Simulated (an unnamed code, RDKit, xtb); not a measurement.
# C5H7NO3: ranking a sample of isomers, part 2 of 2

Which of a sample of isomers of C5H7NO3 is the most stable in the gas at 298.15 K, and what are its properties? The sample is small against all isomers, and the most stable one of this formula need not be in it.

xtb, the unnamed code and PySCF; isolated molecules. Earlier steps stand in the parts before.

### 6 The relaxed candidates

| label | spin | r2SCAN-D4/def2-SVP (kcal/mol) | B3LYP-D3(BJ)/def2-SVP, relaxed (kcal/mol) | time |
| --- | --- | --- | --- | --- |
| c346a | singlet | 0.0 | 0.0 | 46 s |
| c925a | singlet | 7.0 | 6.1 | 18 s |
| c609b | singlet | 10.1 | 8.7 | 27 s |
| c922a | singlet | 14.4 | 12.8 | 26 s |
| c472c | singlet | 17.5 | 15.3 | 40 s |

c346a: Bond lengths: C2–C3 1.524 Å, C3–C4 1.542 Å, C2–C5 1.541 Å, C4–N6 1.454 Å, C5–N6 1.366 Å, C1–O7 1.198 Å, C1–O8 1.345 Å, C2–O8 1.422 Å, C5–O9 1.209 Å, C1–H10 1.110 Å, C2–H11 1.102 Å, C3–H12 1.098 Å, C3–H13 1.101 Å, C4–H14 1.101 Å, C4–H15 1.106 Å, N6–H16 1.014 Å. Some angles: C2–C3–C4 103.2°, C3–C2–C5 104.0°, C3–C2–O8 112.2°, C5–C2–O8 110.2°, C3–C4–N6 102.6°, C2–C5–N6 105.8°, C2–C5–O9 126.4°, N6–C5–O9 127.8°, C4–N6–C5 114.9°, O7–C1–O8 126.2°.

c925a: Bond lengths: C2–C3 1.485 Å, C3–C4 1.338 Å, C4–C5 1.498 Å, C5–N6 1.365 Å, C1–O7 1.426 Å, C2–O7 1.345 Å, C2–O8 1.210 Å, C5–O9 1.218 Å, C1–H10 1.101 Å, C1–H11 1.101 Å, C1–H12 1.097 Å, C3–H13 1.092 Å, C4–H14 1.095 Å, N6–H15 1.013 Å, N6–H16 1.011 Å. Some angles: C2–C3–C4 120.8°, C3–C2–O7 110.9°, C3–C2–O8 125.5°, O7–C2–O8 123.6°, C3–C4–C5 120.8°, C4–C5–N6 114.1°, C4–C5–O9 122.9°, N6–C5–O9 123.0°, C1–O7–C2 116.0°, C2–C3–H13 118.9°.

c609b: Bond lengths: C1–C2 1.505 Å, C3–C4 1.338 Å, C4–N6 1.392 Å, C5–N6 1.373 Å, C2–O7 1.201 Å, C2–O8 1.367 Å, C3–O8 1.383 Å, C5–O9 1.210 Å, C1–H10 1.101 Å, C1–H11 1.101 Å, C1–H12 1.096 Å, C3–H13 1.088 Å, C4–H14 1.090 Å, N6–H15 1.015 Å, C5–H16 1.116 Å. Some angles: C1–C2–O7 126.5°, C1–C2–O8 110.4°, O7–C2–O8 123.1°, C3–C4–N6 123.6°, C4–C3–O8 118.8°, C4–N6–C5 123.2°, N6–C5–O9 124.8°, C2–O8–C3 118.6°, C2–C1–H10 109.9°, C2–C1–H11 110.0°.

c922a: Bond lengths: C1–C2 1.517 Å, C3–C4 1.338 Å, C2–N6 1.386 Å, C3–N6 1.390 Å, C2–O7 1.214 Å, C4–O8 1.383 Å, C5–O8 1.347 Å, C5–O9 1.199 Å, C1–H10 1.102 Å, C1–H11 1.102 Å, C1–H12 1.096 Å, N6–H13 1.014 Å, C3–H14 1.091 Å, C4–H15 1.091 Å, C5–H16 1.108 Å. Some angles: C1–C2–N6 114.2°, C1–C2–O7 123.8°, N6–C2–O7 122.1°, C3–C4–O8 118.7°, C4–C3–N6 124.0°, C2–N6–C3 122.4°, C4–O8–C5 118.3°, O8–C5–O9 125.8°, C2–C1–H10 111.0°, C2–C1–H11 110.7°.

### 7 Harmonic analysis of the finalists

The lowest few in one piece go on as finalists (c922a, c472c drop out). In this search the thermal terms come from GFN2-xTB at its own nearest minimum. The first, c346a:

Contents of start.xyz:

```xyz
16
c346a
C     -2.023462     1.460325    -0.986502
C     -0.527233     0.078964     0.216777
C      0.132379     0.124228     1.590353
C      1.128276    -1.052084     1.541775
C      0.562162    -0.508728    -0.701788
N      1.447460    -1.137816     0.126104
O     -2.788222     0.569582    -1.225739
O     -0.909261     1.371012    -0.238215
O      0.601504    -0.430899    -1.907836
H     -2.134109     2.509626    -1.329658
H     -1.401346    -0.590792     0.179584
H     -0.576374     0.050111     2.426044
H      0.676885     1.077136     1.677308
H      2.027605    -0.863444     2.148310
H      0.664582    -1.985180     1.913144
H      2.205554    -1.695354    -0.250478
```

Launch:

```console
$ xtb start.xyz --gfn 2 --ohess tight
```

The program printed, shortened:

```text
* xtb version 6.7.1
[...]
          :  # basis functions                  43          :
[...]
          :  # electrons                        50          :
[...]
          :  Hamiltonian                  GFN2-xTB          :
[...]
          :  net charge                          0          :
          :  unpaired electrons                  0          :
[...]
   *** convergence criteria satisfied after 11 iterations ***
[...]
   *** GEOMETRY OPTIMIZATION CONVERGED AFTER 14 ITERATIONS ***
[...]
   *** convergence criteria satisfied after 3 iterations ***
[...]
         ::                     SUMMARY                     ::
         :::::::::::::::::::::::::::::::::::::::::::::::::::::
         :: total energy             -29.414169546750 Eh    ::
         :: gradient norm              0.000208554373 Eh/a0 ::
         :: HOMO-LUMO gap              4.468247465287 eV    ::
         ::.................................................::
         :: SCC energy               -29.706909884065 Eh    ::
         :: -> isotropic ES            0.074898320655 Eh    ::
         :: -> anisotropic ES          0.002029522371 Eh    ::
         :: -> anisotropic XC          0.003337240034 Eh    ::
         :: -> dispersion             -0.011127381586 Eh    ::
         :: repulsion energy           0.292740337315 Eh    ::
         :: add. restraining           0.000000000000 Eh    ::
         :: total charge              -0.000000000000 e     ::
         :::::::::::::::::::::::::::::::::::::::::::::::::::::
[...]
        25        2.0000           -0.4080218             -11.1028 (HOMO)
        26                         -0.2438169              -6.6346 (LUMO)
[...]
molecular dipole:
                 x           y           z       tot (Debye)
 q only:        1.069      -0.230       1.894
   full:        1.189      -0.207       2.043       6.032
molecular quadrupole (traceless):
[...]
          | TOTAL ENERGY              -29.414169546758 Eh   |
          | TOTAL ENTHALPY            -29.283826697465 Eh   |
          | TOTAL FREE ENERGY         -29.326870346792 Eh   |
          | GRADIENT NORM               0.000208786642 Eh/α |
[...]
```

### 8 Zero-point energy and free-energy terms

As xtb prints them, at 298.15 K, with its own treatment of low modes:

| label | SMILES | spin | lowest mode (cm⁻¹) | zero-point (kcal/mol) | G − E (kcal/mol) |
| --- | --- | --- | --- | --- | --- |
| c346a | O=CO[C@@H]1CCNC1=O | singlet | 32 | 75.9 | 54.8 |
| c925a | COC(=O)/C=C/C(N)=O | singlet | 39 | 73.4 | 50.6 |
| c609b | CC(=O)O/C=C\NC=O | singlet | 20 | 73.5 | 50.8 |

### 9 Energies at the top level

Single points at CCSD(T)/def2-SVP + MP2/def2-TZVPP - MP2/def2-SVP on the refined geometries decide the order.

c346a, CCSD(T)/def2-SVP:

Contents of input.yaml:

```yaml
crystal:
  periodic: [false, false, false]
  atoms:
    - {symbol: C, position_ang: [-2.023462, 1.460325, -0.986502]}
    - {symbol: C, position_ang: [-0.527233, 0.078964, 0.216777]}
    - {symbol: C, position_ang: [0.132379, 0.124228, 1.590353]}
    - {symbol: C, position_ang: [1.128276, -1.052084, 1.541775]}
    - {symbol: C, position_ang: [0.562162, -0.508728, -0.701788]}
    - {symbol: N, position_ang: [1.447460, -1.137816, 0.126104]}
    - {symbol: O, position_ang: [-2.788222, 0.569582, -1.225739]}
    - {symbol: O, position_ang: [-0.909261, 1.371012, -0.238215]}
    - {symbol: O, position_ang: [0.601504, -0.430899, -1.907836]}
    - {symbol: H, position_ang: [-2.134109, 2.509626, -1.329658]}
    - {symbol: H, position_ang: [-1.401346, -0.590792, 0.179584]}
    - {symbol: H, position_ang: [-0.576374, 0.050111, 2.426044]}
    - {symbol: H, position_ang: [0.676885, 1.077136, 1.677308]}
    - {symbol: H, position_ang: [2.027605, -0.863444, 2.148310]}
    - {symbol: H, position_ang: [0.664582, -1.985180, 1.913144]}
    - {symbol: H, position_ang: [2.205554, -1.695354, -0.250478]}
basis:
  gaussian: {orbitals: def2-SVP}
correlation: {method: ccsd_t, frozen_orbitals: {"N": 1, H: 0, O: 1, C: 1}}
```

Launch:

```console
$ dft run input.yaml --threads 4 --pin off --max-ram 7830MiB --events-out events.jsonl --progress --plain --runs-dir runs
```

The program printed, shortened:

```text
Warning: RAYON_NUM_THREADS=4 ignored (pool sized by the plan → 4); use --threads N
Functional definition: HF
  name "HF"
[...]
1622 factors; integrals over basis functions are off by at most 1.4e-3 eV
[...]
mean field -12846.87754243 eV, -472.1140417579 hartree, gradient 1.7e-6 eV, S^2 0.000000; 0 other end points of the search recorded, 0 dependent functions left out
9 core orbitals not correlated: weight in the atoms' cores, before any rotation towards them, 1.000 or more for the frozen orbitals, at most 0.000 for the correlated occupied ones
reference -12846.87754243 eV, -472.1140417579 hartree; 25, 25 occupied and 127, 127 virtual orbitals, 1622 factors
second order -37.20893830 eV of doubles, -0.00000000 eV of singles
cycle   1  -37.26794749 eV  change   -5.9e-2 eV  update   1.6e-1
[...]
cycle  10  -38.55224741 eV  change   -3.8e-5 eV  update   2.1e-5
perturbative correction -1.32073145 eV, -0.0485359856 hartree
Total energy: -12886.75052129 eV, -473.5793467040 hartree
```

It took 93 s on 4 threads of Arm Neoverse V1, shared host; peak memory 1.9 GiB.

### 10 c346a at MP2/def2-TZVPP

Edit input.yaml of step 9 so:

```diff
@@ -8,3 +8,3 @@
     - {symbol: C, position_ang: [0.562162, -0.508728, -0.701788]}
-    - {symbol: N, position_ang: [1.447460, -1.137816, 0.126104]}
+    - {symbol: "N", position_ang: [1.447460, -1.137816, 0.126104]}
     - {symbol: O, position_ang: [-2.788222, 0.569582, -1.225739]}
@@ -20,3 +20,4 @@
 basis:
-  gaussian: {orbitals: def2-SVP}
-correlation: {method: ccsd_t, frozen_orbitals: {"N": 1, H: 0, O: 1, C: 1}}
+  gaussian: {orbitals: def2-TZVPP}
+total_charge: 0
+correlation: {method: mp2, frozen_orbitals: {"N": 1, H: 0, O: 1, C: 1}}
```

Launch:

```console
$ dft run input.yaml --threads 4 --pin off --max-ram 7830MiB --events-out events.jsonl --progress --plain --runs-dir runs
```

The program printed:

```text
Warning: RAYON_NUM_THREADS=4 ignored (pool sized by the plan → 4); use --threads N
Functional definition: HF
  name "HF"
  exchange = exact_x
  correlation = 0
2331 factors; integrals over basis functions are off by at most 1.0e-3 eV
mean field evaluation 1: about -12854.1856 eV, gradient 5.8e1 eV
mean field evaluation 2: about -12854.6990 eV, gradient 5.8e1 eV
mean field evaluation 4: about -12861.6588 eV, gradient 6.9e0 eV
mean field evaluation 8: about -12861.8196 eV, gradient 7.0e-1 eV
mean field evaluation 16: about -12861.8236 eV, gradient 2.5e-6 eV
mean field -12861.82355577 eV, -472.6632976176 hartree, gradient 2.4e-6 eV, S^2 0.000000; 0 other end points of the search recorded, 0 dependent functions left out
9 core orbitals not correlated: weight in the atoms' cores, before any rotation towards them, 1.000 or more for the frozen orbitals, at most 0.000 for the correlated occupied ones
reference -12861.82355577 eV, -472.6632976176 hartree; 25, 25 occupied and 343, 343 virtual orbitals, 2331 factors
second order -46.21579988 eV of doubles, -0.00000000 eV of singles
Total energy: -12908.03935566 eV, -474.3616969372 hartree
```

It took 20 s on 4 threads of Arm Neoverse V1, shared host; peak memory 1.6 GiB.

### 11 c925a at CCSD(T)/def2-SVP

Contents of input.yaml:

```yaml
crystal:
  periodic: [false, false, false]
  atoms:
    - symbol: C
      position_ang: [-1.228070, 1.647648, -2.179764]
    - symbol: C
      position_ang: [-0.344740, 0.668140, -0.234154]
    - symbol: C
      position_ang: [-0.329788, -0.569375, 0.586378]
    - symbol: C
      position_ang: [0.395806, -0.638698, 1.708586]
    - symbol: C
      position_ang: [0.411249, -1.886984, 2.537003]
    - symbol: N
      position_ang: [1.196177, -1.807919, 3.651150]
    - symbol: O
      position_ang: [-1.134167, 0.519505, -1.312661]
    - symbol: O
      position_ang: [0.263386, 1.683837, 0.015535]
    - symbol: O
      position_ang: [-0.221381, -2.885217, 2.240388]
    - symbol: H
      position_ang: [-0.238281, 1.915305, -2.579977]
    - symbol: H
      position_ang: [-1.630486, 2.519970, -1.642556]
    - symbol: H
      position_ang: [-1.902873, 1.354474, -2.992897]
    - symbol: H
      position_ang: [-0.922019, -1.427289, 0.260076]
    - symbol: H
      position_ang: [0.981711, 0.233801, 2.015748]
    - symbol: H
      position_ang: [1.250267, -2.615519, 4.259996]
    - symbol: H
      position_ang: [1.712937, -0.973901, 3.893668]
basis:
  gaussian:
    orbitals: def2-SVP
correlation:
  method: ccsd_t
  frozen_orbitals: {"N": 1, H: 0, O: 1, C: 1}
```

Launch:

```console
$ dft run input.yaml --threads 4 --pin off --max-ram 7830MiB --events-out events.jsonl --progress --plain --runs-dir runs
```

The program printed, shortened:

```text
Warning: RAYON_NUM_THREADS=4 ignored (pool sized by the plan → 4); use --threads N
Functional definition: HF
  name "HF"
[...]
1623 factors; integrals over basis functions are off by at most 1.2e-3 eV
[...]
mean field -12846.67458672 eV, -472.1065832733 hartree, gradient 1.4e-6 eV, S^2 0.000000; 0 other end points of the search recorded, 0 dependent functions left out; unrestricted orbitals would lower it
9 core orbitals not correlated: weight in the atoms' cores, before any rotation towards them, 1.000 or more for the frozen orbitals, at most 0.000 for the correlated occupied ones
reference -12846.67458672 eV, -472.1065832733 hartree; 25, 25 occupied and 127, 127 virtual orbitals, 1623 factors
second order -37.01332541 eV of doubles, -0.00000000 eV of singles
cycle   1  -37.07194634 eV  change   -5.9e-2 eV  update   1.6e-1
[...]
cycle   9  -38.38462536 eV  change    6.3e-6 eV  update   6.0e-5
perturbative correction -1.33657401 eV, -0.0491181889 hartree
Total energy: -12886.39578610 eV, -473.5663104262 hartree
```

Run time: 92 s. Hardware: 4 threads of Arm Neoverse V1, shared host; peak memory 1.9 GiB.

For c925a the log finds that unrestricted Hartree-Fock orbitals lie lower, a sign to watch the closed-shell reference there.

### 12 The ranking

Energies in kcal/mol from c346a; G adds the thermal terms to the CCSD(T)/def2-SVP + MP2/def2-TZVPP - MP2/def2-SVP energy. The columns left of the relaxed level are at the tight-binding geometries.

| label | SMILES | spin | GFN2-xTB | HF/STO-3G | r2SCAN-D4/def2-SVP | B3LYP-D3(BJ)/def2-SVP | HF/def2-SVP | MP2/def2-SVP | CCSD(T)/def2-SVP + MP2/def2-TZVPP - MP2/def2-SVP | G | share at equilibrium | T1 |
| --- | --- | --- | --- | --- | --- | --- | --- | --- | --- | --- | --- | --- |
| c346a | O=CO[C@@H]1CCNC1=O | singlet | 0.0 | 0.0 | 0.0 | 0.0 | 0.0 | 0.0 | 0.0 | 0.0 | 95.5 % | 0.016 |
| c925a | COC(=O)/C=C/C(N)=O | singlet | 24.0 | 37.9 | 7.0 | 6.1 | 4.7 | 9.2 | 6.0 | 1.8 | 4.5 % | 0.016 |
| c609b | CC(=O)O/C=C\NC=O | singlet | 17.4 | 34.7 | 10.1 | 8.7 | 9.6 | 13.7 | 11.3 | 7.4 | < 0.1 % | 0.016 |

Lowest found: c346a, `O=CO[C@@H]1CCNC1=O`, a singlet. Bond lengths: C2–C3 1.524 Å, C3–C4 1.542 Å, C2–C5 1.541 Å, C4–N6 1.454 Å, C5–N6 1.366 Å, C1–O7 1.198 Å, C1–O8 1.345 Å, C2–O8 1.422 Å, C5–O9 1.209 Å, C1–H10 1.110 Å, C2–H11 1.102 Å, C3–H12 1.098 Å, C3–H13 1.101 Å, C4–H14 1.101 Å, C4–H15 1.106 Å, N6–H16 1.014 Å. Some angles: C2–C3–C4 103.2°, C3–C2–C5 104.0°, C3–C2–O8 112.2°, C5–C2–O8 110.2°, C3–C4–N6 102.6°, C2–C5–N6 105.8°, C2–C5–O9 126.4°, N6–C5–O9 127.8°, C4–N6–C5 114.9°, O7–C1–O8 126.2°.

```xyz
16

C    -2.0235    1.4603   -0.9865
C    -0.5272    0.0790    0.2168
C     0.1324    0.1242    1.5904
C     1.1283   -1.0521    1.5418
C     0.5622   -0.5087   -0.7018
N     1.4475   -1.1378    0.1261
O    -2.7882    0.5696   -1.2257
O    -0.9093    1.3710   -0.2382
O     0.6015   -0.4309   -1.9078
H    -2.1341    2.5096   -1.3297
H    -1.4013   -0.5908    0.1796
H    -0.5764    0.0501    2.4260
H     0.6769    1.0771    1.6773
H     2.0276   -0.8634    2.1483
H     0.6646   -1.9852    1.9131
H     2.2056   -1.6954   -0.2505
```

### 13 Outcome

What follows sums up all 2 parts.

| quantity | value |
| --- | --- |
| lowest structure found | O=CO[C@@H]1CCNC1=O, singlet |
| next finalist | COC(=O)/C=C/C(N)=O, singlet, 1.8 kcal/mol higher in G |
| share at equilibrium, among the finalists | 95.5 % |
| funnel | 47 starts, 45 minima at GFN2-xTB, 16 screening runs, 5 relaxed, 3 ranked |

The search ends on `O=CO[C@@H]1CCNC1=O`. The margin, 1.8 kcal/mol, is modest. GFN2-xTB, HF/STO-3G, r2SCAN-D4/def2-SVP, B3LYP-D3(BJ)/def2-SVP, HF/def2-SVP and MP2/def2-SVP already put its bonding pattern lowest among the structures in one piece. 8 minima inside the window were never screened. Lowest found is not proven lowest: the search is finite, and each finalist counts with one conformer. Only 14 drawn patterns were tried, so whole families of isomers are missing, and the result ranks this sample alone. The lowest isomer need not be the one that is made and kept in a bottle, which depends on barriers.
